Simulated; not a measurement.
# The pair CO···GeH₄: a pair, distance and angle

Aim: map the energy of the pair CO···GeH₄ over two coordinates, and find its wells, ridges and stiffness.

Method: RKS B3LYP-D4/def2-TZVPD; program: unnamed code.

## (1) Where the work starts

7 atoms, charge 0, spin multiplicity 1.

Atoms are counted from 1 here; the program's logs count them from 0.

Bond lengths: C1–O2 1.142 Å, Ge3–H4 1.546 Å, Ge3–H5 1.545 Å, Ge3–H6 1.547 Å, Ge3–H7 1.544 Å. Angles: H4–Ge3–H5 109.4°, H4–Ge3–H6 109.2°, H4–Ge3–H7 109.6°, H5–Ge3–H6 109.4°, H5–Ge3–H7 109.7°, H6–Ge3–H7 109.6°.

Coordinates:

```xyz
7
CH4GeO
C    -0.31199   -0.48123   -2.38775
O    -0.39788    0.02480   -3.40767
Ge    0.14161    0.08852    1.15823
H     0.98252    0.97916    0.21485
H    -1.35532    0.23442    0.80298
H     0.36843    0.54010    2.62070
H     0.57263   -1.38577    0.99855
```

This geometry comes from a loose relaxation at PBE in a small basis, which is not shown.

## (2) Relaxing the molecule

input.yaml reads:

```yaml
crystal:
  periodic: [false, false, false]
  atoms:
    - { symbol: C, position_ang: [-0.311994, -0.481225, -2.38775] }
    - { symbol: O, position_ang: [-0.397881, 0.024801, -3.40767] }
    - { symbol: Ge, position_ang: [0.141614, 0.08852, 1.158235] }
    - { symbol: H, position_ang: [0.982519, 0.979164, 0.214849] }
    - { symbol: H, position_ang: [-1.355317, 0.234415, 0.802981] }
    - { symbol: H, position_ang: [0.368427, 0.5401, 2.620702] }
    - { symbol: H, position_ang: [0.572632, -1.385774, 0.998553] }
basis:
  gaussian: { orbitals: def2-TZVPD }
hamiltonian:
  xc: { name: B3LYP }
  dispersion: d4
output:
  forces: true
relax:
  f_tol: 0.003
  max_steps: 120
```

On the command line:

```
> dft run input.yaml --threads 1 --pin off --max-ram 2560MiB --backend cpu --events-out ev --progress --plain --runs-dir out
```

The program printed (excerpt; [...] marks lines left out):

```text
Warning: RAYON_NUM_THREADS=1 ignored (pool sized by the plan → 1); use --threads N
[...]
Functional definition: B3LYP
[...]
976 factors; their error is unknown
[...]
mean field -59669.22821760 eV, -2192.8036917414 hartree, gradient 1.4e-5 eV, S^2 0.000000; 0 other end points of the search recorded, 0 dependent functions left out
[...]
reference -59669.22849798 eV, -2192.8037020451 hartree; 25, 25 occupied and 142, 142 virtual orbitals, 976 factors
relax step   1: F+E_penalty+E_count = -59669.35098455 eV  Δ(F+E_penalty+E_count) = +0.000e0 eV  max|allowed force component| = 1.790e0 eV/Å  Δτ_max = 0.0000 Å  (29 SCF iters, accepted)
[...]
relax step   5: F+E_penalty+E_count = -59669.37213227 eV  Δ(F+E_penalty+E_count) = -1.328e-3 eV  max|allowed force component| = 2.186e-2 eV/Å  Δτ_max = 0.0459 Å  (32 SCF iters, accepted)
[...]
relax step   9: F+E_penalty+E_count = -59669.37241227 eV  Δ(F+E_penalty+E_count) = -4.576e-5 eV  max|allowed force component| = 5.720e-2 eV/Å  Δτ_max = 0.0214 Å  (33 SCF iters, accepted)
[...]
relax step  13: F+E_penalty+E_count = -59669.37251025 eV  Δ(F+E_penalty+E_count) = -2.566e-5 eV  max|allowed force component| = 1.842e-2 eV/Å  Δτ_max = 0.0165 Å  (33 SCF iters, accepted)
[...]
relax step  16: F+E_penalty+E_count = -59669.37254282 eV  Δ(F+E_penalty+E_count) = -9.734e-6 eV  max|allowed force component| = 2.832e-4 eV/Å  Δτ_max = 0.0045 Å  (33 SCF iters, accepted)
[...]
relax step  17: F+E_penalty+E_count = -59669.37255582 eV  Δ(F+E_penalty+E_count) = -1.299e-5 eV  max|allowed force component| = 9.141e-4 eV/Å  Δτ_max = 0.0121 Å  (32 SCF iters, accepted)
976 factors; their error is unknown
mean field -59669.25385512 eV, -2192.8046339029 hartree, gradient 3.3e-5 eV, S^2 0.000000; 1 other end points of the search recorded, 0 dependent functions left out
[...]
reference -59669.25413750 eV, -2192.8046442801 hartree; 25, 25 occupied and 142, 142 virtual orbitals, 976 factors
Total energy: -59669.37283820 eV, -2192.8090064501 hartree
Atom 0 at    -0.322933    -0.477917    -2.465734 Å, force     0.000321    -0.000058     0.000716 eV/Å
Atom 1 at    -0.431671    -0.014954    -3.484973 Å, force    -0.000349    -0.000024    -0.000914 eV/Å
Atom 2 at     0.150501     0.096194     1.188516 Å, force     0.000606     0.000639     0.000464 eV/Å
Atom 3 at     1.005351     0.997254     0.284685 Å, force    -0.000872    -0.000120     0.000399 eV/Å
Atom 4 at    -1.330142     0.250788     0.811966 Å, force     0.000914     0.000209    -0.000018 eV/Å
Atom 5 at     0.349393     0.515236     2.654322 Å, force    -0.000359    -0.000383    -0.000611 eV/Å
Atom 6 at     0.579501    -1.366601     1.011117 Å, force    -0.000261    -0.000263    -0.000035 eV/Å
Dipole moment:    -0.005137    -0.006577    -0.038966 e Å
```

It took 2 min on 1 thread of Arm Neoverse V1, shared host; peak memory 0.31 GiB.

The steps of the relaxation: (the energy doesn't fall at every step)

```
step  energy from step 1 (eV)  largest force component (eV/Å)
   1                   0.0000                          1.7900
   2                  -0.0122                          1.1580
   3                  -0.0085                          1.5201
   4                  -0.0198                          0.4547
   5                  -0.0211                          0.0219
   6                  -0.0213                          0.0177
   7                  -0.0214                          0.0020
   8                  -0.0214                          0.1154
   9                  -0.0214                          0.0572
  10                  -0.0215                          0.0358
  11                  -0.0215                          0.0126
  12                  -0.0215                          0.0027
  13                  -0.0215                          0.0184
  14                  -0.0215                          0.0720
  15                  -0.0215                          0.0251
  16                  -0.0216                          0.0003
  17                  -0.0216                          0.0009
```

Bonds that changed most:

```
  bond  before (Å)  after (Å)  change (Å)
 C1–O2       1.142      1.125      -0.017
Ge3–H4       1.546      1.536      -0.010
Ge3–H6       1.547      1.537      -0.010
Ge3–H5       1.545      1.536      -0.010
Ge3–H7       1.544      1.535      -0.010
```

## (3) Reference: GeH4 by itself

input.yaml reads:

```yaml
crystal:
  periodic: [false, false, false]
  atoms:
    - { symbol: Ge, position_ang: [0.150501, 0.096194, 1.188516] }
    - { symbol: H, position_ang: [1.005351, 0.997254, 0.284685] }
    - { symbol: H, position_ang: [-1.330142, 0.250788, 0.811966] }
    - { symbol: H, position_ang: [0.349393, 0.515236, 2.654322] }
    - { symbol: H, position_ang: [0.579501, -1.366601, 1.011117] }
basis:
  gaussian: { orbitals: def2-TZVPD }
hamiltonian:
  xc: { name: B3LYP }
  dispersion: d4
output:
  forces: true
```

On the command line:

```
> dft run input.yaml --threads 1 --pin off --max-ram 2560MiB --backend cpu --events-out ev --progress --plain --runs-dir out
```

The program printed (excerpt; [...] marks lines left out):

```text
Warning: RAYON_NUM_THREADS=1 ignored (pool sized by the plan → 1); use --threads N
[...]
Functional definition: B3LYP
[...]
618 factors; their error is unknown
[...]
mean field -56584.50169593 eV, -2079.4420829726 hartree, gradient 1.2e-5 eV, S^2 0.000000; 0 other end points of the search recorded, 0 dependent functions left out
[...]
reference -56584.50190296 eV, -2079.4420905810 hartree; 18, 18 occupied and 72, 72 virtual orbitals, 618 factors
Total energy: -56584.57187212 eV, -2079.4446619001 hartree
Atom 0 at     0.150501     0.096194     1.188516 Å, force     0.007985     0.046115     0.037419 eV/Å
Atom 1 at     1.005351     0.997254     0.284685 Å, force    -0.001452    -0.008266    -0.006351 eV/Å
Atom 2 at    -1.330142     0.250788     0.811966 Å, force    -0.004136    -0.007937    -0.006221 eV/Å
Atom 3 at     0.349393     0.515236     2.654322 Å, force    -0.003517    -0.013408    -0.019092 eV/Å
Atom 4 at     0.579501    -1.366601     1.011117 Å, force     0.001120    -0.016504    -0.005755 eV/Å
Dipole moment:    -0.000435    -0.002470    -0.001728 e Å
```

Wall time 1.7 s (1 thread of Arm Neoverse V1, shared host); peak memory 0.13 GiB.

## (4) Reference: CO by itself

input.yaml reads:

```yaml
crystal:
  periodic: [false, false, false]
  atoms:
    - { symbol: C, position_ang: [-0.322933, -0.477917, -2.465734] }
    - { symbol: O, position_ang: [-0.431671, -0.014954, -3.484973] }
basis:
  gaussian: { orbitals: def2-TZVPD }
hamiltonian:
  xc: { name: B3LYP }
  dispersion: d4
output:
  forces: true
```

On the command line:

```
> dft run input.yaml --threads 1 --pin off --max-ram 2560MiB --backend cpu --events-out ev --progress --plain --runs-dir out
```

The program printed (excerpt; [...] marks lines left out):

```text
Warning: RAYON_NUM_THREADS=1 ignored (pool sized by the plan → 1); use --threads N
[...]
Functional definition: B3LYP
[...]
358 factors; their error is unknown
[...]
mean field -3084.76014626 eV, -113.3628444497 hartree, gradient 3.4e-5 eV, S^2 0.000000; 0 other end points of the search recorded, 0 dependent functions left out
[...]
reference -3084.76033014 eV, -113.3628512071 hartree; 7, 7 occupied and 70, 70 virtual orbitals, 358 factors
Total energy: -3084.77762508 eV, -113.3634867843 hartree
Atom 0 at    -0.322933    -0.477917    -2.465734 Å, force     0.002647    -0.011268     0.024807 eV/Å
Atom 1 at    -0.431671    -0.014954    -3.484973 Å, force    -0.002647     0.011268    -0.024807 eV/Å
Dipole moment:    -0.002053     0.008741    -0.019243 e Å
```

Run time: 0.73 s. Hardware: 1 thread of Arm Neoverse V1, shared host; peak memory 0.094 GiB.

## (5) The grid

First coordinate, distance Ge3···C1: 9 values from 3.133 to 4.533 Å. Second coordinate, turn of C1, O2 about Ge3: 9 values from −60 to 60 °.

Nothing else is relaxed (both partners rigid). Energies count from the two partners far apart, frozen as in the relaxed pair, each in its own basis (no counterpoise correction). Points are written as (first, second).

Below, 3 of the grid's runs; all are launched alike.

## (6) The run at (4.533 Å, 0°)

input.yaml reads:

```yaml
crystal:
  periodic: [false, false, false]
  atoms:
    - { symbol: C, position_ang: [-0.42497, -0.601653, -3.253323] }
    - { symbol: O, position_ang: [-0.533709, -0.13869, -4.272562] }
    - { symbol: Ge, position_ang: [0.150501, 0.096194, 1.188516] }
    - { symbol: H, position_ang: [1.005351, 0.997254, 0.284685] }
    - { symbol: H, position_ang: [-1.330142, 0.250788, 0.811966] }
    - { symbol: H, position_ang: [0.349393, 0.515236, 2.654322] }
    - { symbol: H, position_ang: [0.579501, -1.366601, 1.011117] }
basis:
  gaussian: { orbitals: def2-TZVPD }
hamiltonian:
  xc: { name: B3LYP }
  dispersion: d4
output:
  forces: true
```

On the command line:

```
> dft run input.yaml --threads 1 --pin off --max-ram 2560MiB --backend cpu --events-out ev --progress --plain --runs-dir out
```

The program printed (excerpt; [...] marks lines left out):

```text
Warning: RAYON_NUM_THREADS=1 ignored (pool sized by the plan → 1); use --threads N
[...]
Functional definition: B3LYP
[...]
976 factors; their error is unknown
[...]
mean field -59669.26121726 eV, -2192.8049044562 hartree, gradient 1.7e-5 eV, S^2 0.000000; 0 other end points of the search recorded, 0 dependent functions left out
[...]
reference -59669.26151749 eV, -2192.8049154896 hartree; 25, 25 occupied and 142, 142 virtual orbitals, 976 factors
Total energy: -59669.35773810 eV, -2192.8084515317 hartree
Atom 0 at    -0.424970    -0.601653    -3.253323 Å, force     0.004049     0.000328     0.031344 eV/Å
Atom 1 at    -0.533709    -0.138690    -4.272562 Å, force    -0.001509     0.003800    -0.012798 eV/Å
Atom 2 at     0.150501     0.096194     1.188516 Å, force     0.002640     0.021643     0.005925 eV/Å
Atom 3 at     1.005351     0.997254     0.284685 Å, force    -0.001145    -0.004748    -0.005146 eV/Å
Atom 4 at    -1.330142     0.250788     0.811966 Å, force    -0.002256    -0.004375    -0.003942 eV/Å
Atom 5 at     0.349393     0.515236     2.654322 Å, force    -0.002393    -0.007649    -0.012899 eV/Å
Atom 6 at     0.579501    -1.366601     1.011117 Å, force     0.000614    -0.008999    -0.002485 eV/Å
Dipole moment:    -0.003854    -0.000583    -0.029895 e Å
```

It took 6.1 s on 1 thread of Arm Neoverse V1, shared host; peak memory 0.29 GiB.

On the map this point reads −0.8 kJ/mol.

## (7) The run at (3.487 Å, 60°)

Edit input.yaml of step 6 so:

```diff
@@ -3,4 +3,4 @@
   atoms:
-    - { symbol: C, position_ang: [-0.42497, -0.601653, -3.253323] }
-    - { symbol: O, position_ang: [-0.533709, -0.13869, -4.272562] }
+    - { symbol: C, position_ang: [1.38671, -2.807405, -0.294748] }
+    - { symbol: O, position_ang: [1.801127, -3.286645, -1.224046] }
     - { symbol: Ge, position_ang: [0.150501, 0.096194, 1.188516] }
```

On the command line:

```
> dft run input.yaml --threads 1 --pin off --max-ram 2560MiB --backend cpu --events-out ev --progress --plain --runs-dir out
```

The program printed (excerpt; [...] marks lines left out):

```text
Warning: RAYON_NUM_THREADS=1 ignored (pool sized by the plan → 1); use --threads N
[...]
Functional definition: B3LYP
[...]
976 factors; their error is unknown
[...]
mean field -59668.94289612 eV, -2192.7932063701 hartree, gradient 3.3e-5 eV, S^2 0.000000; 0 other end points of the search recorded, 0 dependent functions left out
[...]
reference -59668.94317688 eV, -2192.7932166881 hartree; 25, 25 occupied and 142, 142 virtual orbitals, 976 factors
Total energy: -59669.07098976 eV, -2192.7979137249 hartree
Atom 0 at     1.386710    -2.807405    -0.294748 Å, force     0.311232    -0.801330    -0.284848 eV/Å
Atom 1 at     1.801127    -3.286645    -1.224046 Å, force     0.024068     0.087865    -0.161324 eV/Å
Atom 2 at     0.150501     0.096194     1.188516 Å, force    -0.043587    -0.017336     0.230225 eV/Å
Atom 3 at     1.005351     0.997254     0.284685 Å, force     0.010548     0.028508    -0.033334 eV/Å
Atom 4 at    -1.330142     0.250788     0.811966 Å, force    -0.038526     0.053923    -0.016622 eV/Å
Atom 5 at     0.349393     0.515236     2.654322 Å, force    -0.024658     0.083773     0.001020 eV/Å
Atom 6 at     0.579501    -1.366601     1.011117 Å, force    -0.239076     0.564597     0.264883 eV/Å
Dipole moment:     0.038811    -0.102316    -0.042560 e Å
```

Run time: 7 s. Hardware: 1 thread of Arm Neoverse V1, shared host; peak memory 0.3 GiB.

Energy on the map's scale: 26.9 kJ/mol.

## (8) Point (3.663 Å, 0°)

Edit input.yaml of step 7 so:

```diff
@@ -3,4 +3,4 @@
   atoms:
-    - { symbol: C, position_ang: [1.38671, -2.807405, -0.294748] }
-    - { symbol: O, position_ang: [1.801127, -3.286645, -1.224046] }
+    - { symbol: C, position_ang: [-0.314522, -0.467718, -2.400819] }
+    - { symbol: O, position_ang: [-0.423261, -0.004755, -3.420058] }
     - { symbol: Ge, position_ang: [0.150501, 0.096194, 1.188516] }
```

On the command line:

```
> dft run input.yaml --threads 1 --pin off --max-ram 2560MiB --backend cpu --events-out ev --progress --plain --runs-dir out
```

The program printed (excerpt; [...] marks lines left out):

```text
Warning: RAYON_NUM_THREADS=1 ignored (pool sized by the plan → 1); use --threads N
[...]
Functional definition: B3LYP
[...]
976 factors; their error is unknown
[...]
mean field -59669.25109634 eV, -2192.8045325193 hartree, gradient 1.9e-5 eV, S^2 0.000000; 0 other end points of the search recorded, 0 dependent functions left out
[...]
reference -59669.25137732 eV, -2192.8045428452 hartree; 25, 25 occupied and 142, 142 virtual orbitals, 976 factors
Total energy: -59669.37249529 eV, -2192.8089938487 hartree
Atom 0 at    -0.314522    -0.467718    -2.400819 Å, force    -0.001060    -0.002951    -0.009884 eV/Å
Atom 1 at    -0.423261    -0.004755    -3.420058 Å, force    -0.000311     0.000618    -0.000295 eV/Å
Atom 2 at     0.150501     0.096194     1.188516 Å, force     0.001006    -0.001247     0.004534 eV/Å
Atom 3 at     1.005351     0.997254     0.284685 Å, force    -0.000712     0.000766     0.002123 eV/Å
Atom 4 at    -1.330142     0.250788     0.811966 Å, force     0.001449     0.001027     0.001206 eV/Å
Atom 5 at     0.349393     0.515236     2.654322 Å, force    -0.000002     0.000710     0.001700 eV/Å
Atom 6 at     0.579501    -1.366601     1.011117 Å, force    -0.000371     0.001076     0.000617 eV/Å
Dipole moment:    -0.005285    -0.007277    -0.040055 e Å
```

Wall time 6.4 s (1 thread of Arm Neoverse V1, shared host); peak memory 0.3 GiB.

That is −2.2 kJ/mol from the zero.

## (9) The map

81 points were computed. Energies in kJ/mol, from the two partners far apart, frozen as in the relaxed pair, each in its own basis (no counterpoise correction):

| turn of C1, O2 about Ge3 (°) ↓, distance Ge3···C1 (Å) → | 3.133 | 3.209 | 3.334 | 3.487 | 3.663 | 3.858 | 4.068 | 4.294 | 4.533 |
| --- | --- | --- | --- | --- | --- | --- | --- | --- | --- |
| 60 | 78.9 | 63.3 | 43.5 | 26.9 | 14.9 | 7.3 | 3.1 | 1.0 | 0.2 |
| 45 | 48.8 | 38.7 | 26.0 | 15.5 | 8.2 | 3.7 | 1.3 | 0.3 | 0.0 |
| 30 | 21.1 | 16.2 | 10.1 | 5.3 | 2.1 | 0.3 | −0.4 | −0.5 | −0.4 |
| 15 | 6.5 | 4.3 | 1.6 | −0.3 | −1.3 | −1.6 | −1.4 | −1.0 | −0.6 |
| 0 | 3.0 | 1.3 | −0.5 | −1.7 | −2.2 | −2.2 | −1.8 | −1.3 | −0.8 |
| −15 | 6.5 | 4.2 | 1.5 | −0.4 | −1.5 | −1.8 | −1.6 | −1.2 | −0.8 |
| −30 | 13.5 | 10.0 | 5.7 | 2.3 | 0.2 | −0.8 | −1.1 | −0.9 | −0.6 |
| −45 | 20.2 | 15.4 | 9.6 | 4.9 | 1.8 | 0.2 | −0.5 | −0.6 | −0.4 |
| −60 | 22.5 | 17.3 | 11.0 | 5.9 | 2.5 | 0.6 | −0.3 | −0.4 | −0.3 |

On the same grid, dipole moment (D):

| turn of C1, O2 about Ge3 (°) ↓, distance Ge3···C1 (Å) → | 3.133 | 3.209 | 3.334 | 3.487 | 3.663 | 3.858 | 4.068 | 4.294 | 4.533 |
| --- | --- | --- | --- | --- | --- | --- | --- | --- | --- |
| 60 | 0.95 | 0.85 | 0.70 | 0.56 | 0.44 | 0.35 | 0.27 | 0.22 | 0.19 |
| 45 | 0.60 | 0.55 | 0.47 | 0.39 | 0.33 | 0.27 | 0.23 | 0.20 | 0.17 |
| 30 | 0.38 | 0.36 | 0.32 | 0.28 | 0.25 | 0.22 | 0.19 | 0.17 | 0.16 |
| 15 | 0.31 | 0.29 | 0.27 | 0.24 | 0.22 | 0.20 | 0.18 | 0.16 | 0.15 |
| 0 | 0.25 | 0.25 | 0.23 | 0.21 | 0.20 | 0.18 | 0.17 | 0.15 | 0.14 |
| −15 | 0.19 | 0.19 | 0.18 | 0.18 | 0.17 | 0.16 | 0.15 | 0.14 | 0.14 |
| −30 | 0.14 | 0.14 | 0.15 | 0.15 | 0.15 | 0.15 | 0.14 | 0.14 | 0.13 |
| −45 | 0.14 | 0.15 | 0.16 | 0.16 | 0.16 | 0.15 | 0.14 | 0.14 | 0.13 |
| −60 | 0.20 | 0.20 | 0.19 | 0.19 | 0.18 | 0.16 | 0.15 | 0.14 | 0.13 |

The largest force on an atom (eV/Å) at each point:

| turn of C1, O2 about Ge3 (°) ↓, distance Ge3···C1 (Å) → | 3.133 | 3.209 | 3.334 | 3.487 | 3.663 | 3.858 | 4.068 | 4.294 | 4.533 |
| --- | --- | --- | --- | --- | --- | --- | --- | --- | --- |
| 60 | 2.41 | 1.98 | 1.41 | 0.91 | 0.53 | 0.28 | 0.13 | 0.06 | 0.05 |
| 45 | 1.51 | 1.22 | 0.85 | 0.54 | 0.30 | 0.15 | 0.09 | 0.06 | 0.05 |
| 30 | 0.74 | 0.59 | 0.40 | 0.24 | 0.13 | 0.09 | 0.06 | 0.04 | 0.03 |
| 15 | 0.35 | 0.27 | 0.17 | 0.09 | 0.06 | 0.04 | 0.03 | 0.03 | 0.03 |
| 0 | 0.25 | 0.19 | 0.12 | 0.05 | 0.01 | 0.02 | 0.03 | 0.03 | 0.03 |
| −15 | 0.38 | 0.30 | 0.20 | 0.11 | 0.05 | 0.04 | 0.04 | 0.04 | 0.04 |
| −30 | 0.57 | 0.46 | 0.31 | 0.19 | 0.10 | 0.06 | 0.06 | 0.05 | 0.05 |
| −45 | 0.72 | 0.58 | 0.39 | 0.24 | 0.13 | 0.07 | 0.06 | 0.06 | 0.06 |
| −60 | 0.75 | 0.60 | 0.41 | 0.25 | 0.13 | 0.07 | 0.07 | 0.07 | 0.06 |

## (10) Results

| quantity | value |
| --- | --- |
| lowest point | (3.663 Å, 0°), −2.2 kJ/mol |
| highest computed point | (3.133 Å, 60°), 81.1 kJ/mol above the lowest |
| dipole moment (D) | 0.13 at (4.533 Å, −45°) to 0.95 at (3.133 Å, 60°); 0.20 at the lowest point |
| largest force on an atom (eV/Å) | 0.01 at (3.663 Å, 0°) to 2.41 at (3.133 Å, 60°); 0.01 at the lowest point |
| time for the whole task | 12 min on 1 thread, shared host |

**Reading.** The lowest computed point is at (3.663 Å, 0°), −2.2 kJ/mol from the two partners far apart, frozen as in the relaxed pair, each in its own basis (no counterpoise correction). The grid is coarse, so the true minimum lies between grid points and may sit elsewhere than the lowest one. No other kind of well shows on this grid. The highest computed point, (3.133 Å, 60°), lies 81.1 kJ/mol above the lowest. Round the minimum the two coordinates are nearly uncoupled. Without a counterpoise correction the wells come out somewhat too deep.
